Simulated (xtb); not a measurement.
**CH10AsSi3 (SMILES C[AsH][SiH2][SiH2][SiH2]) at GFN2-xTB**

Aim: an optimisation with harmonic vibrations of CH10AsSi3. 

The results are computed with xtb 6.7.1.

7 further runs of the same task are left out: 7 set aside as unsound or not needed.

## (1) The structure to begin with

CH10AsSi3: 15 atoms, total charge 0, spin state doublet. As SMILES, `C[AsH][SiH2][SiH2][SiH2]`. Geometry: a GFN2-xTB relaxation, a rough one for these elements and not checked as a minimum. This is one conformer, not always the lowest. The run starts from this shape.

Bond lengths: C1–As2 1.976 Å, As2–Si3 2.334 Å, Si3–Si4 2.335 Å, Si4–Si5 2.282 Å, C1–H6 1.091 Å, C1–H7 1.089 Å, C1–H8 1.090 Å, As2–H9 1.508 Å, Si3–H10 1.478 Å, Si3–H11 1.475 Å, Si4–H12 1.472 Å, Si4–H13 1.479 Å, Si5–H14 1.469 Å, Si5–H15 1.468 Å. Some angles: C1–As2–Si3 96.0°, As2–Si3–Si4 107.2°, Si3–Si4–Si5 118.2°, C1–As2–H9 94.7°, Si3–As2–H9 92.9°, As2–C1–H6 109.4°, As2–C1–H7 112.4°, As2–C1–H8 110.4°, As2–Si3–H10 112.9°, As2–Si3–H11 108.5°.

## (2) An optimisation with harmonic vibrations at GFN2-xTB

Input file struc.xyz:

```xyz
15

C     -1.554890     1.457890     1.219810
As     0.176370     1.870090     0.361020
Si     1.186210    -0.174990     0.855270
Si     0.310510    -1.754610    -0.624510
Si     0.261760    -1.239090    -2.846660
H     -2.109870     0.754710     0.596580
H     -1.432680     1.021000     2.210120
H     -2.156700     2.362120     1.315180
H      0.762050     2.540540     1.578800
H      1.090260    -0.532510     2.285830
H      2.634590    -0.055640     0.604400
H      1.000920    -3.045590    -0.468780
H     -1.086920    -2.044960    -0.237850
H     -0.608560    -0.143010    -3.293220
H      1.526950    -1.015940    -3.555990
```

Launch:

```
$ xtb --gfn 2 --ohess vtight -c 0 --uhf 1 -- struc.xyz > run.log
```

What it wrote:

```text
* xtb version 6.7.1
   ID    Z sym.   atoms
    1    6 C      1
    2   33 As     2
    3   14 Si     3-5
    4    1 H      6-15

           -------------------------------------------------
          |                Calculation Setup                |
           -------------------------------------------------

          program call               : xtb --gfn 2 --ohess vtight -c 0 --uhf 1 -- struc.xyz
          coordinate file            : struc.xyz
          omp threads                :                     1

           -------------------------------------------------
          |                 G F N 2 - x T B                 |
           -------------------------------------------------

      * Hamiltonian:
        H0-scaling (s, p, d)           1.850000    2.230000    2.230000
        zeta-weighting                 0.500000
      * Dispersion:
        s8                             2.700000
        a1                             0.520000
        a2                             5.000000
        s9                             5.000000
      * Repulsion:
        kExp                           1.500000    1.000000
        rExp                           1.000000
      * Coulomb:
        alpha                          2.000000
        third order                    shell-resolved
        anisotropic                    true
        a3                             3.000000
        a5                             4.000000
        cn-shift                       1.200000
        cn-exp                         4.000000
        max-rad                        5.000000

          ...................................................
          :                      SETUP                      :
          :.................................................:
          :  # basis functions                  54          :
          :  # atomic orbitals                  50          :
          :  # shells                           24          :
          :  # electrons                        31          :
          :  max. iterations                   250          :
          :  Hamiltonian                  GFN2-xTB          :
          :  restarted?                      false          :
          :  GBSA solvation                  false          :
          :  PC potential                    false          :
          :  electronic temp.          300.0000000     K    :
          :  accuracy                    1.0000000          :
          :  -> integral cutoff          0.2500000E+02      :
          :  -> integral neglect         0.1000000E-07      :
          :  -> SCF convergence          0.1000000E-05 Eh   :
          :  -> wf. convergence          0.1000000E-03 e    :
          :  Broyden damping             0.4000000          :
          :  net charge                          0          :
          :  unpaired electrons                  1          :
          ...................................................

 iter      E             dE          RMSdq      gap      omega  full diag
   1    -14.6766673 -0.146767E+02  0.734E+00    2.40       0.0  T
   2    -14.7932290 -0.116562E+00  0.530E+00    1.63       1.0  T
   3    -14.8399050 -0.466760E-01  0.259E+00    2.19       1.0  T
[... 11 lines of this table left out ...]
  15    -14.8421338 -0.822439E-09  0.362E-04    2.09      71.3  T

   *** convergence criteria satisfied after 15 iterations ***

         #    Occupation            Energy/Eh            Energy/eV
      -------------------------------------------------------------
         1        2.0000           -0.7617044             -20.7270
       ...           ...                  ...                  ...
        10        2.0000           -0.4243945             -11.5484
        11        2.0000           -0.4176857             -11.3658
        12        2.0000           -0.4051280             -11.0241
[... 8 lines of this table left out ...]
        21                         -0.1635766              -4.4511
       ...                                ...                  ...
        50                          1.3463793              36.6368
      -------------------------------------------------------------
                  HL-Gap            0.0768759 Eh            2.0919 eV
             Fermi-level           -0.2801248 Eh           -7.6226 eV

 SCC (total)                   0 d,  0 h,  0 min,  0.020 sec
 SCC setup                      ...        0 min,  0.000 sec (  0.684%)
 Dispersion                     ...        0 min,  0.000 sec (  0.451%)
 classical contributions        ...        0 min,  0.000 sec (  0.086%)
 integral evaluation            ...        0 min,  0.002 sec ( 11.792%)
 iterations                     ...        0 min,  0.012 sec ( 60.200%)
 molecular gradient             ...        0 min,  0.005 sec ( 25.589%)
 printout                       ...        0 min,  0.000 sec (  1.111%)

[... 3 lines left out ...]
         :: total energy             -14.710329776657 Eh    ::
[... 33 lines left out ...]
          :   grad. convergence          0.2000000E-03 Eh/α :
[... 45 lines left out ...]
 * total energy  :   -14.7103423 Eh     change       -0.1247411E-04 Eh
[... 35 lines left out ...]
 * total energy  :   -14.7103889 Eh     change       -0.2690619E-04 Eh
[... 33 lines left out ...]
 * total energy  :   -14.7104490 Eh     change       -0.3022003E-04 Eh
[... 33 lines left out ...]
 * total energy  :   -14.7105046 Eh     change       -0.2774986E-04 Eh
[... 33 lines left out ...]
 * total energy  :   -14.7105522 Eh     change       -0.1548392E-04 Eh
[... 33 lines left out ...]
 * total energy  :   -14.7105821 Eh     change       -0.1827231E-04 Eh
[... 33 lines left out ...]
 * total energy  :   -14.7106121 Eh     change       -0.1809659E-04 Eh
[... 33 lines left out ...]
 * total energy  :   -14.7106765 Eh     change       -0.4441046E-04 Eh
[... 33 lines left out ...]
 * total energy  :   -14.7106973 Eh     change       -0.4400853E-06 Eh
[... 33 lines left out ...]
 * total energy  :   -14.7107717 Eh     change       -0.2368754E-04 Eh
[... 44 lines left out ...]
 * total energy  :   -14.7107993 Eh     change       -0.5259130E-06 Eh
[... 35 lines left out ...]
 * total energy  :   -14.7108219 Eh     change       -0.6450572E-05 Eh
[... 33 lines left out ...]
 * total energy  :   -14.7108420 Eh     change       -0.1021914E-04 Eh
[... 35 lines left out ...]
 * total energy  :   -14.7108558 Eh     change       -0.5728386E-05 Eh
[... 33 lines left out ...]
 * total energy  :   -14.7108613 Eh     change       -0.3108368E-05 Eh
[... 33 lines left out ...]
 * total energy  :   -14.7108679 Eh     change       -0.3602295E-05 Eh
[... 37 lines left out ...]
 * total energy  :   -14.7108711 Eh     change       -0.9843747E-06 Eh
[... 35 lines left out ...]
 * total energy  :   -14.7108723 Eh     change       -0.6327197E-06 Eh
[... 36 lines left out ...]
 * total energy  :   -14.7108739 Eh     change       -0.9285690E-06 Eh
[... 37 lines left out ...]
 * total energy  :   -14.7108760 Eh     change       -0.9974465E-06 Eh
[... 35 lines left out ...]
 * total energy  :   -14.7108777 Eh     change       -0.9740169E-06 Eh
[... 46 lines left out ...]
 * total energy  :   -14.7108788 Eh     change       -0.1719286E-06 Eh
[... 34 lines left out ...]
 * total energy  :   -14.7108794 Eh     change       -0.2809399E-06 Eh
[... 34 lines left out ...]
 * total energy  :   -14.7108799 Eh     change       -0.2391647E-06 Eh
[... 35 lines left out ...]
 * total energy  :   -14.7108802 Eh     change       -0.1761677E-06 Eh
[... 35 lines left out ...]
 * total energy  :   -14.7108807 Eh     change       -0.2260415E-06 Eh
[... 34 lines left out ...]
 * total energy  :   -14.7108810 Eh     change       -0.1450550E-06 Eh
[... 32 lines left out ...]
 * total energy  :   -14.7108813 Eh     change       -0.1431459E-06 Eh
[... 33 lines left out ...]
 * total energy  :   -14.7108816 Eh     change       -0.1659086E-06 Eh
[... 33 lines left out ...]
 * total energy  :   -14.7108820 Eh     change       -0.1887476E-06 Eh
[... 33 lines left out ...]
 * total energy  :   -14.7108824 Eh     change       -0.2160824E-06 Eh
[... 34 lines left out ...]
 * total energy  :   -14.7108828 Eh     change       -0.2225755E-06 Eh
[... 35 lines left out ...]
 * total energy  :   -14.7108833 Eh     change       -0.2403560E-06 Eh
[... 44 lines left out ...]
 * total energy  :   -14.7108836 Eh     change       -0.6664434E-07 Eh
[... 7 lines left out ...]
 total energy gain   :        -0.0005538 Eh       -0.3475 kcal/mol
[... 58 lines left out ...]
          |                Final Singlepoint                |
[... 19 lines left out ...]
          :  -> wf. convergence          0.1000000E-03 e    :
[... 39 lines left out ...]
         :: total energy             -14.710883624474 Eh    ::
[... 86 lines left out ...]
molecular dipole:
[... 35 lines left out ...]
 * 5 distinct bonds (by element types)

   Z      Z             #   av. dist./Å        max./Å        min./Å
   1 H    6 C           3     1.0904064     1.0910738     1.0896397
   1 H   14 Si          6     1.4735125     1.4802023     1.4655802
  14 Si  14 Si          2     2.3092703     2.3321294     2.2864111
   1 H   33 As          1     1.5070334     1.5070334     1.5070334
  14 Si  33 As          1     2.3319449     2.3319449     2.3319449

           -------------------------------------------------
          |               Frequency Printout                |
           -------------------------------------------------
 projected vibrational frequencies (cm⁻¹)
eigval :       -0.00    -0.00    -0.00    -0.00     0.00     0.00
eigval :       17.88    45.81    53.59    63.67   117.82   153.61
Molecule has no symmetry elements
It seems to be the C1 point group
eigval :      164.82   310.79   345.73   349.36   385.55   402.63
eigval :      431.45   498.81   531.27   542.69   563.37   585.94
eigval :      623.05   657.51   668.69   808.32   818.94   825.59
eigval :      838.36   889.07  1320.94  1467.45  1475.79  1871.30
eigval :     2076.77  2117.16  2123.46  2141.91  2158.40  2214.86
eigval :     2967.76  2972.63  2979.55
 reduced masses (amu)
    1:      8.06    2:      6.24    3:      7.23    4:     11.77    5:      9.32    6:      7.92
    7:      2.15    8:      2.81    9:      1.85   10:      3.38   11:      3.01   12:      1.94
   13:      1.33   14:      1.22   15:      3.89   16:      1.28   17:      1.32   18:      1.38
[... 4 lines of this table left out ...]
   43:      1.09   44:      1.10   45:      1.03
 IR intensities (km·mol⁻¹)
    1:      0.03    2:      0.10    3:      0.05    4:      0.00    5:      0.07    6:      0.12
    7:      1.44    8:      0.81    9:      0.27   10:      0.80   11:      1.90   12:      0.22
   13:      1.38   14:     37.24   15:      5.47   16:      9.24   17:     19.66   18:      3.87
[... 4 lines of this table left out ...]
   43:     57.53   44:     33.95   45:     16.21
 Raman intensities (Ä⁴*amu⁻¹)
    1:      0.00    2:      0.00    3:      0.00    4:      0.00    5:      0.00    6:      0.00
    7:      0.00    8:      0.00    9:      0.00   10:      0.00   11:      0.00   12:      0.00
   13:      0.00   14:      0.00   15:      0.00   16:      0.00   17:      0.00   18:      0.00
[... 4 lines of this table left out ...]
   43:      0.00   44:      0.00   45:      0.00
 output can be read by thermo (or use thermo option).
 writing <g98.out> molden fake output.
 recommended (thermochemical) frequency scaling factor: 1.0
           -------------------------------------------------
          |             Thermodynamic Functions             |
           -------------------------------------------------

c1  symmetry found (for desy threshold:  0.10E+00) used in thermo

          ...................................................
          :                      SETUP                      :
          :.................................................:
          :  # frequencies                          39      :
          :  # imaginary freq.                       0      :
          :  linear?                             false      :
          :  only rotor calc.                    false      :
          :  symmetry                               c1      :
          :  rotational number                       1      :
          :  scaling factor                  1.0000000      :
          :  rotor cutoff                   50.0000000 cm⁻¹ :
          :  imag. cutoff                  -20.0000000 cm⁻¹ :
          :.................................................:

    mode    ω/cm⁻¹     T·S(HO)/kcal·mol⁻¹    T·S(FR)/kcal·mol⁻¹   T·S(vib)
   ------------------------------------------------------------------------
       1     17.88    -2.04423 (  1.61%)    -1.36059 ( 98.39%)    -1.37160
       2     45.81    -1.48791 ( 41.34%)    -1.08226 ( 58.66%)    -1.24995
       3     53.59    -1.39544 ( 56.89%)    -1.03583 ( 43.11%)    -1.24041
       4     63.67    -1.29397 ( 72.45%)    -0.98479 ( 27.55%)    -1.20879
       5    117.82    -0.93495 ( 96.86%)    -0.80255 (  3.14%)    -0.93080
       6    153.61    -0.78323 ( 98.89%)    -0.72398 (  1.11%)    -0.78258
       7    164.82    -0.74351 ( 99.16%)    -0.70312 (  0.84%)    -0.74317
   ------------------------------------------------------------------------

   temp. (K)  partition function   enthalpy   heat capacity  entropy
                                   cal/mol     cal/K/mol   cal/K/mol   J/K/mol
 298.15  VIB  0.458E+05             5727.427     32.402     36.663
         ROT  0.767E+06              888.727      2.981     29.907
         INT  0.351E+11             6616.154     35.383     66.570
         TR   0.747E+26             1481.212      4.968     41.491
         TOT                        8097.3667    40.3508   108.0608   452.1265

       T/K    H(0)-H(T)+PV         H(T)/Eh          T*S/Eh         G(T)/Eh
   ------------------------------------------------------------------------
    298.15    0.129040E-01    0.103079E+00    0.513432E-01    0.517358E-01
   ------------------------------------------------------------------------

         :::::::::::::::::::::::::::::::::::::::::::::::::::::
         ::                  THERMODYNAMIC                  ::
         :::::::::::::::::::::::::::::::::::::::::::::::::::::
         :: total free energy         -14.659147779361 Eh   ::
         ::.................................................::
         :: total energy              -14.710883624481 Eh   ::
         :: zero point energy           0.090175060740 Eh   ::
         :: G(RRHO) w/o ZPVE           -0.038439215620 Eh   ::
         :: G(RRHO) contrib.            0.051735845120 Eh   ::
         :::::::::::::::::::::::::::::::::::::::::::::::::::::

optimized geometry written to: xtbopt.xyz

           -------------------------------------------------
          | TOTAL ENERGY              -14.710883624481 Eh   |
          | TOTAL ENTHALPY            -14.607804588542 Eh   |
          | TOTAL FREE ENERGY         -14.659147779361 Eh   |
          | GRADIENT NORM               0.000025526320 Eh/α |
          | HOMO-LUMO GAP               2.049535624283 eV   |
           -------------------------------------------------

------------------------------------------------------------------------
------------------------------------------------------------------------
 total:
 * wall-time:     0 d,  0 h,  0 min,  2.248 sec
 *  cpu-time:     0 d,  0 h,  0 min,  2.243 sec
 * ratio c/w:     0.997 speedup
 SCF:
 * wall-time:     0 d,  0 h,  0 min,  0.020 sec
 *  cpu-time:     0 d,  0 h,  0 min,  0.020 sec
 * ratio c/w:     0.999 speedup
 ANC optimizer:
 * wall-time:     0 d,  0 h,  0 min,  0.957 sec
 *  cpu-time:     0 d,  0 h,  0 min,  0.955 sec
 * ratio c/w:     0.997 speedup
 analytical hessian:
 * wall-time:     0 d,  0 h,  0 min,  1.254 sec
 *  cpu-time:     0 d,  0 h,  0 min,  1.254 sec
 * ratio c/w:     1.000 speedup
```

Standard error:

```text
normal termination of xtb
```

It also wrote xtbopt.xyz:

```text
15
 energy: -14.710883624474 gnorm: 0.000025534226 xtb: 6.7.1 (unknown-commit)
C           -1.50987924518322        1.38293100763755        0.85071896984518
As           0.34907792817942        1.87579189867751        0.39685664731826
Si           1.28928312867975       -0.17960645611255        0.97071875448565
Si           0.39979359507096       -1.76713757050101       -0.48783533593357
Si          -0.13397804917378       -0.96663173706931       -2.56195032096251
H           -1.92249545364940        0.75546276900494        0.05921830962647
H           -1.57888838106736        0.84219948755884        1.79420275359844
H           -2.12967161683846        2.27728127354080        0.92281446492652
H            0.64921587660777        2.47584866657512        1.74630037356689
H            1.08509720587395       -0.52667281100415        2.39065971455291
H            2.75260312750959       -0.09500235103905        0.81634451616976
H            1.26991840817651       -2.94654280394075       -0.60902034576096
H           -0.84162532406337       -2.31508032132596        0.10346504800502
H           -0.34530808340473        0.49032396446956       -2.65014479527062
H            0.66685688333728       -1.30315501647164       -3.74234875418631
```

Wall time 2.3 s (1 thread of Arm Neoverse N1, shared host).

## (3) Results

At GFN2-xTB:

```
                      quantity          value
       total energy at the end   -14.71088 Eh
                 dipole moment         1.16 D
   HOMO energy (partly filled)       -7.73 eV
                   LUMO energy       -5.68 eV
             dispersion energy  -37.27 kJ/mol
mean polarisability (D4 model)    137.0 bohr³
    lowest harmonic wavenumber        18 cm⁻¹
   highest harmonic wavenumber      2980 cm⁻¹
             zero-point energy   236.8 kJ/mol
```

At the final geometry: Bond lengths: C1–As2 1.976 Å, As2–Si3 2.332 Å, Si3–Si4 2.332 Å, Si4–Si5 2.286 Å, C1–H6 1.091 Å, C1–H7 1.090 Å, C1–H8 1.091 Å, As2–H9 1.507 Å, Si3–H10 1.476 Å, Si3–H11 1.474 Å, Si4–H12 1.471 Å, Si4–H13 1.480 Å, Si5–H14 1.475 Å, Si5–H15 1.466 Å. Some angles: C1–As2–Si3 95.9°, As2–Si3–Si4 107.0°, Si3–Si4–Si5 114.7°, C1–As2–H9 94.6°, Si3–As2–H9 92.9°, As2–C1–H6 109.4°, As2–C1–H7 112.5°, As2–C1–H8 110.2°, As2–Si3–H10 112.8°, As2–Si3–H11 108.9°. All 39 modes are real, though the softest (18 cm⁻¹) is within numerical noise. Mulliken charges run from -0.15 on H12 to +0.34 on Si3.
